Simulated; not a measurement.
# Ba3Sc: a trial structure relaxed, part 2 of 2

Where does Ba3Sc go from the start given, Li3N type (P6/mmm, No. 191)?

DFT PBE, scalar-relativistic, plane waves, PAW. The steps go on from the part before.

## Step 4: Full relaxation (candidate A)

The input, input.yaml:

```yaml
crystal:
  lattice:
    - [6.5227801041, 0.0, 0.0]
    - [-3.261390052, 5.6488932734, 0.0]
    - [0.0, 0.0, 6.6949889224]
  atoms:
    - { symbol: Ba, position: [0.0, 0.0, 0.5] }
    - { symbol: Ba, position: [0.3333333333, 0.6666666667, 0.0] }
    - { symbol: Ba, position: [0.6666666667, 0.3333333333, 0.0] }
    - { symbol: Sc, position: [0.0, 0.0, 0.0] }
basis:
  ecutwfc: 420
kpoints:
  mp_grid: { grid: [12, 12, 8] }
hamiltonian:
  xc: pbe
scf:
  occupations: { method: gaussian, width: 0.1 }
output:
  forces: true
  stress: true
  eigenvalues: true
relax:
  adjacent_minimum: "off"
  f_tol: 0.01
  max_steps: 80
  cell: { stress_tol: 0.05 }
```

On the command line:

```sh
$ dft run input.yaml --threads 1 --pin off --max-ram 2560MiB --backend cpu --events-out ev --progress --plain --runs-dir out
```

The log of the run, cut to the lines that bear on the results:

```text
Warning: RAYON_NUM_THREADS=1 ignored (pool sized by the plan → 1); use --threads N
[...]
Pseudopotentials: kind: paw
Pseudopotential: Ba, paw, valence charge 10, recommended cutoff 420 eV (normal), Ba.paw
Pseudopotential: Sc, paw, valence charge 11, recommended cutoff 420 eV (normal), Sc.paw
Functional definition: PBE
[...]
Crystal: 4 atoms, lattice volume = 246.687 Å³
Basis set: ecut = 420 eV, 4811 PW (Γ), exchange–correlation on 90×90×90 points (8 copies of the dense FFT grid, shifted against one another)
Bands: 25, of which v1, the nominal top of the filled ones, is band 21 counted from 1 (20 counted from 0)
Symmetry: 24 space group operations
Space group: P6/mmm (ITA 191), of the structure as read, at distance tolerance 6.3e-5 Å
k-points: 95 of 1152
[...]
SCF iter   1: F=—  HF=-19982.057432 eV  |F-HF|=—  |Δ(HF+E_count)|=         —  Δρ=3.37e-3  dr2=3.42e-2  ethr=1.77e-3  ⟨swp⟩=7.3  Hψ=13041  notcnv=0
[...]
--- Stress (GPa, compression-positive) ---
        0.003984      -0.000000       0.000000
        0.000000       0.003984       0.000000
        0.000000       0.000000      -0.007026
  P = ⅓ Tr σ = 0.0003 GPa (0.003 kbar)
--- Band table (eV; the first three rows and the last of 95) ---
[... band rows left out ...]
[...]
--- Relaxed structure (3 steps of the walk, 3 accepted, 1 SCFs on fresh bases) ---
  F+E_penalty+E_count = -19982.06198170 eV   max|allowed force component| = 6.129e-17 eV/Å   (the final SCF, on the basis selected at the relaxed cell)
  cell:  # Å, volume = 251.3553 Å³
    - [6.580525927025377, -2.912308708107746e-11, 0.0]
    - [-3.2902629634874674, 5.698902623080681, 0.0]
    - [0.0, 0.0, 6.702489810894088]
  atoms:
    - { symbol: Ba, position: [6.484840761897384e-35, 2.2818075620245134e-35, 0.4999999999999999] }
    - { symbol: Ba, position: [0.33333333333333326, 0.6666666666666667, 0.0] }
    - { symbol: Ba, position: [0.6666666666666667, 0.33333333333333326, 0.0] }
    - { symbol: Sc, position: [-3.391469825394126e-35, 2.4593801348916594e-35, 0.0] }
```

It took 2.8 min on 1 thread of Arm Neoverse V1, shared host; peak memory 0.76 GiB.

Relaxation path:

```
step  E - E(step 1) (eV/cell)  largest force component (eV/Å)  pressure (GPa)  volume (Å³)
   1                   0.0000                          0.0000            0.16       246.69
   2                  -0.0017                          0.0000            0.11       248.28
   3                  -0.0030                          0.0000            0.00       251.36
   4                  -0.0031                          0.0000            0.00       251.36
```

Step 1 is the start. Step 4 repeats the geometry before it on a plane-wave basis chosen anew for that cell, so its energy need not be comparable with the rows above.

|  | before | after | change |
| --- | --- | --- | --- |
| a (Å) | 6.523 | 6.581 | +0.9 % |
| b (Å) | 6.523 | 6.581 | +0.9 % |
| c (Å) | 6.695 | 6.702 | +0.1 % |
| volume (Å³/atom) | 61.67 | 62.84 | +1.9 % |
| shortest distance (Å) | 3.347 | 3.351 | +0.1 % |
| space group (0.01 Å) | P6/mmm | P6/mmm | same |

Forces and stress were held to the start's 24 operations: a distortion of lower symmetry was not tested.

## Step 5: Changed: dr2_threshold 1.0e-09

The input, input.yaml:

```yaml
crystal:
  lattice:
    - [6.580525927, 0.0, 0.0]
    - [-3.2902629635, 5.6989026231, 0.0]
    - [0.0, 0.0, 6.7024898109]
  atoms:
    - { symbol: Ba, position: [0.0, 0.0, 0.5] }
    - { symbol: Ba, position: [0.3333333333, 0.6666666667, 0.0] }
    - { symbol: Ba, position: [0.6666666667, 0.3333333333, 0.0] }
    - { symbol: Sc, position: [0.0, 0.0, 0.0] }
basis:
  ecutwfc: 420
kpoints:
  mp_grid: { grid: [12, 12, 8] }
hamiltonian:
  xc: pbe
scf:
  occupations: { method: gaussian, width: 0.1 }
  convergence: { dr2_threshold: 1.0e-09 }
output:
  forces: true
  eigenvalues: true
  stress: true
```

On the command line:

```sh
$ dft run input.yaml --threads 1 --pin off --max-ram 2560MiB --backend cpu --events-out ev --progress --plain --runs-dir out
```

The log of the run, cut to the lines that bear on the results:

```text
Warning: output.stress: scf.convergence.dr2_threshold = 1e-9 eV is looser than the 4e-10 eV advised for a printed stress (1e-10 eV for each atom of the cell: 4). What an SCF threshold leaves in a stress goes as its square root, and in the free energy as the threshold itself, and one [...]
Warning: RAYON_NUM_THREADS=1 ignored (pool sized by the plan → 1); use --threads N
[...]
[... 4 set-up lines as earlier in the session ...]
[...]
Crystal: 4 atoms, lattice volume = 251.355 Å³
Basis set: ecut = 420 eV, 4883 PW (Γ), exchange–correlation on 90×90×90 points (8 copies of the dense FFT grid, shifted against one another)
Bands: 25, of which v1, the nominal top of the filled ones, is band 21 counted from 1 (20 counted from 0)
[... 2 set-up lines as earlier in the session ...]
k-points: 95 of 1152
[...]
SCF iter   1: F=—  HF=-19982.060000 eV  |F-HF|=—  |Δ(HF+E_count)|=         —  Δρ=3.35e-3  dr2=3.31e-2  ethr=1.77e-3  ⟨swp⟩=7.3  Hψ=13067  notcnv=0
[...]
SCF iter  10: F=-19982.061982 eV  HF=-19982.061982 eV  |F-HF|=7.28e-12  |Δ(HF+E_count)|=  4.87e-10  Δρ=8.77e-8  dr2=5.47e-11  ethr=2.44e-12  ⟨swp⟩=6.0  Hψ=10452  notcnv=0
[...]
SCF converged after 10 iterations
Free energy (F): -19982.061982 eV
[...]
E sigma→0 (E₀):  -19982.026815 eV
Entropy (-TS):   -0.070334 eV (-17.584 meV/atom)
Fermi energy:    4.766929 eV
[...]
--- Forces (eV/Å), atoms counted from 1 ---
  atom   1  Ba     0.00000000     0.00000000     0.00000000
  atom   2  Ba    -0.00000000     0.00000000     0.00000000
  atom   3  Ba    -0.00000000    -0.00000000    -0.00000000
  atom   4  Sc    -0.00000000    -0.00000000    -0.00000000
[...]
--- Stress (GPa, compression-positive) ---
        0.003982       0.000000       0.000000
        0.000000       0.003982       0.000000
        0.000000       0.000000      -0.007022
  P = ⅓ Tr σ = 0.0003 GPa (0.003 kbar)
--- Band table (eV; the first three rows and the last of 95) ---
[... band rows left out ...]
[...]
```

Run time: 45 s. Hardware: 1 thread of Arm Neoverse V1, shared host; peak memory 0.72 GiB.

```csv
run,ending,energy change,pressure (GPa),gap (eV),force (eV/Å),cycles,time
step 4,converged,0,0.0,0.00,0.00,-,2.8 min
variant,converged,0.0 meV/atom,0.0,0.00,0.00,10,45 s
```

With the changed convergence setting the energy agrees within 0.5 meV/atom.

## Step 6: Results

The summary covers parts 1 to 2.

Formation energies count from the elements, computed with the same settings in runs not shown here.

Rows marked E are candidates relaxed earlier by the same steps.

```
candidate                               start  space group at the end  atoms  volume (Å³/atom)  energy above the lowest (meV/atom)  gap on the mesh (eV)  formation energy (eV/atom)
       E1  Cu3Au (L1_2) type (Pm-3m, No. 221)                   Pm-3m      4             49.19                                 0.0                  0.00                      +0.322
        A         Li3N type (P6/mmm, No. 191)                  P6/mmm      4             62.84                               277.8                  0.00                      +0.600
```

What this shows: E1 (Pm-3m) is lowest, 278 meV/atom under A. The ranking holds among these candidates alone. The lowest formation energy here, +0.32 eV/atom, is positive, so the elements lie lower than the structures tried; another structure of the compound can lie lower.
